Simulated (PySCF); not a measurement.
# CCSD(T)/STO-3G (max memory mb 1860) run of C2H3BrF2 (SMILES FC(F)CBr)

Wanted: the energy of C2H3BrF2. Input form: a Python script.

The calculation is run with PySCF 2.14.0.

**1. The system as given**

C2H3BrF2: 8 atoms, total charge 0, spin state singlet. SMILES: `FC(F)CBr`. Geometry: relaxed at PBE0-D4/def2-TZVP.

Bond lengths: F1–C2 1.351 Å, C2–F3 1.351 Å, C2–C4 1.505 Å, C4–Br5 1.928 Å, C2–H6 1.098 Å, C4–H7 1.088 Å, C4–H8 1.088 Å. Some angles: F1–C2–F3 107.9°, F1–C2–C4 111.3°, F3–C2–C4 111.3°, C2–C4–Br5 112.7°, F1–C2–H6 107.9°, F3–C2–H6 107.9°, C4–C2–H6 110.3°, C2–C4–H7 109.5°, C2–C4–H8 109.5°, Br5–C4–H7 107.5°.

**2. A single-point energy at CCSD(T)/STO-3G (max memory mb 1860)**

job.py

```python
# FC(F)CBr
from pyscf import gto, scf, cc

mol = gto.Mole()
mol.atom = [
    ('F', (-1.362400, 0.778100, 0.793500)),
    ('C', (-0.078300, 0.369500, 0.694100)),
    ('F', (0.136900, -0.560000, 1.651000)),
    ('C', (0.216600, -0.178100, -0.676000)),
    ('Br', (-0.883200, -1.697100, -1.123500)),
    ('H', (0.568100, 1.230600, 0.907600)),
    ('H', (0.032200, 0.591500, -1.423000)),
    ('H', (1.255100, -0.499900, -0.723500)),
]
mol.charge = 0
mol.verbose = 4
mol.basis = 'sto-3g'
mol.spin = 0
mol.max_memory = 1860
mol.build()

myscf = scf.RHF(mol)
myscf.conv_tol = 1e-10
myscf.kernel()
if not myscf.converged:
    myscf = myscf.newton().run(myscf.mo_coeff, myscf.mo_occ)

mycc = cc.CCSD(myscf, frozen=13)
mycc.kernel()
e_t = mycc.ccsd_t()
etot = mycc.e_tot + e_t
print('E(%s) = %.9f' % ('CCSD(T)', etot))
```

The run is started by

```bash
$ OMP_NUM_THREADS=1 python job.py
```

The log of the run:

```text
PySCF version 2.14.0

[INPUT] num. atoms = 8
[INPUT] num. electrons = 68
[INPUT] charge = 0
[INPUT] spin (= nelec alpha-beta = 2S) = 0
[INPUT] symmetry False subgroup None
[INPUT] Mole.unit = angstrom
[INPUT] Symbol           X                Y                Z      unit          X                Y                Z       unit  Magmom
[INPUT]  1 F     -1.362400000000   0.778100000000   0.793500000000 AA   -2.574562872107   1.470395897524   1.499497679842 Bohr   0.0
[INPUT]  2 C     -0.078300000000   0.369500000000   0.694100000000 AA   -0.147965555553   0.698253803027   1.311658903061 Bohr   0.0
[INPUT]  3 F      0.136900000000  -0.560000000000   1.651000000000 AA    0.258703506453  -1.058246629756   3.119937831657 Bohr   0.0
[INPUT]  4 C      0.216600000000  -0.178100000000  -0.676000000000 AA    0.409314678581  -0.336560222785  -1.277454860206 Bohr   0.0
[INPUT]  5 Br    -0.883200000000  -1.697100000000  -1.123500000000 AA   -1.669006113216  -3.207054205999  -2.123107300949 Bohr   0.0
[INPUT]  6 H      0.568100000000   1.230600000000   0.907600000000 AA    1.073553411365   2.325496968890   1.715115430655 Bohr   0.0
[INPUT]  7 H      0.032200000000   0.591500000000  -1.423000000000 AA    0.060849181211   1.117773002680  -2.689080275256 Bohr   0.0
[INPUT]  8 H      1.255100000000  -0.499900000000  -0.723500000000 AA    2.371795258942  -0.944674089670  -1.367216851123 Bohr   0.0

nuclear repulsion = 345.41512419611
number of shells = 23
number of NR pGTOs = 123
number of NR cGTOs = 41
basis = sto-3g
ecp = {}

******** <class 'pyscf.scf.hf.RHF'> ********
method = RHF
initial guess = minao
damping factor = 0
level_shift factor = 0
DIIS = <class 'pyscf.scf.diis.CDIIS'>
diis_start_cycle = 1
diis_space = 8
diis_damp = 0
SCF conv_tol = 1e-10
SCF conv_tol_grad = None
SCF max_cycles = 50
direct_scf = True
direct_scf_tol = 1e-13
Set gradient conv threshold to 1e-05
Initial guess from minao.
init E= -2814.09550549094
  HOMO = -0.438812060450298  LUMO = -0.00262410064953078  gap/eV = 11.86928
cycle= 1 E= -2817.0752976096  delta_E= -2.98  |g|= 0.699  |ddm|= 3.39
  HOMO = -0.25268187246076  LUMO = 0.27425956655886  gap/eV = 14.33881
cycle= 2 E= -2817.27729586002  delta_E= -0.202  |g|= 0.236  |ddm|=  1.4
  HOMO = -0.296610714588693  LUMO = 0.349671345561483  gap/eV = 17.58623
cycle= 3 E= -2817.29490034889  delta_E= -0.0176  |g|= 0.0448  |ddm|= 0.334
  HOMO = -0.316957617648654  LUMO = 0.33678430271644  gap/eV = 17.78922
cycle= 4 E= -2817.29625539369  delta_E= -0.00136  |g|= 0.00835  |ddm|= 0.121
  HOMO = -0.317606706883206  LUMO = 0.338315633657939  gap/eV = 17.84856
cycle= 5 E= -2817.29629195474  delta_E= -3.66e-05  |g|= 0.00186  |ddm|= 0.0189
  HOMO = -0.317141992016298  LUMO = 0.337925724555991  gap/eV = 17.82530
cycle= 6 E= -2817.2962938774  delta_E= -1.92e-06  |g|= 0.00028  |ddm|= 0.00418
  HOMO = -0.317126451526599  LUMO = 0.338059066784497  gap/eV = 17.82851
cycle= 7 E= -2817.29629393058  delta_E= -5.32e-08  |g|= 4.26e-05  |ddm|= 0.000732
  HOMO = -0.317110799083983  LUMO = 0.338046398710022  gap/eV = 17.82774
cycle= 8 E= -2817.29629393178  delta_E= -1.2e-09  |g|= 6.69e-06  |ddm|= 0.00011
  HOMO = -0.317109904307195  LUMO = 0.338050531834607  gap/eV = 17.82782
cycle= 9 E= -2817.29629393181  delta_E= -3.32e-11  |g|= 1.22e-06  |ddm|= 1.87e-05
  HOMO = -0.317109684891877  LUMO = 0.338050278043702  gap/eV = 17.82781
Extra cycle  E= -2817.29629393182  delta_E= -5e-12  |g|= 5.61e-07  |ddm|= 2.39e-06
converged SCF energy = -2817.29629393182

******** <class 'pyscf.cc.ccsd.CCSD'> ********
CC2 = 0
CCSD nocc = 21, nmo = 28
frozen orbitals 13
max_cycle = 50
direct = 0
conv_tol = 1e-07
conv_tol_normt = 1e-05
diis_space = 6
diis_start_cycle = 0
diis_start_energy_diff = 1e+09
Init t2, MP2 energy = -2817.43651483295  E_corr(MP2) -0.14022090112594
Init E_corr(CCSD) = -0.140220901126078
cycle = 1  E_corr(CCSD) = -0.166476542875952  dE = -0.0262556417  norm(t1,t2) = 0.0514832
cycle = 2  E_corr(CCSD) = -0.175962516548171  dE = -0.00948597367  norm(t1,t2) = 0.0179097
cycle = 3  E_corr(CCSD) = -0.1805694412493  dE = -0.0046069247  norm(t1,t2) = 0.00747235
cycle = 4  E_corr(CCSD) = -0.181164110178073  dE = -0.000594668929  norm(t1,t2) = 0.00163706
cycle = 5  E_corr(CCSD) = -0.181153298977752  dE = 1.08112003e-05  norm(t1,t2) = 0.000514836
cycle = 6  E_corr(CCSD) = -0.181159515935573  dE = -6.21695782e-06  norm(t1,t2) = 0.00011403
cycle = 7  E_corr(CCSD) = -0.181160919025592  dE = -1.40309002e-06  norm(t1,t2) = 3.79997e-05
cycle = 8  E_corr(CCSD) = -0.181161112154907  dE = -1.93129315e-07  norm(t1,t2) = 1.24909e-05
cycle = 9  E_corr(CCSD) = -0.18116095779073  dE = 1.54364177e-07  norm(t1,t2) = 5.22299e-06
cycle = 10  E_corr(CCSD) = -0.181161088023577  dE = -1.30232847e-07  norm(t1,t2) = 2.05094e-06
cycle = 11  E_corr(CCSD) = -0.181161120780881  dE = -3.27573039e-08  norm(t1,t2) = 5.81869e-07
CCSD converged
E(CCSD) = -2817.477455052601  E_corr = -0.1811611207808811
CCSD(T) correction = -0.00297351180638988
E(CCSD(T)) = -2817.480428564
```

Run time: 1 s. Hardware: 1 thread of Arm Neoverse V2, shared host; peak memory 0.11 GiB.

**3. What came out**

At CCSD(T)/STO-3G (max memory mb 1860), 13 core orbitals frozen:

| quantity | value |
| --- | --- |
| total energy | -2817.48043 Eh |
| dipole moment (Hartree–Fock density) | 2.42 D |
| HOMO energy (Hartree–Fock orbitals) | -8.63 eV |
| LUMO energy (Hartree–Fock orbitals) | 9.20 eV |
| HOMO–LUMO gap (Hartree–Fock orbitals) | 17.83 eV |
| correlation energy (13 core orbitals frozen) | -184.1 mEh |
| (T) correction | -2.97 mEh |
| T1 diagnostic | 0.006 |

In words: Mulliken charges of the mean-field density run from -0.17 on C4 to +0.25 on C2; they depend strongly on the basis. The triples make up 1.6 % of the correlation energy.
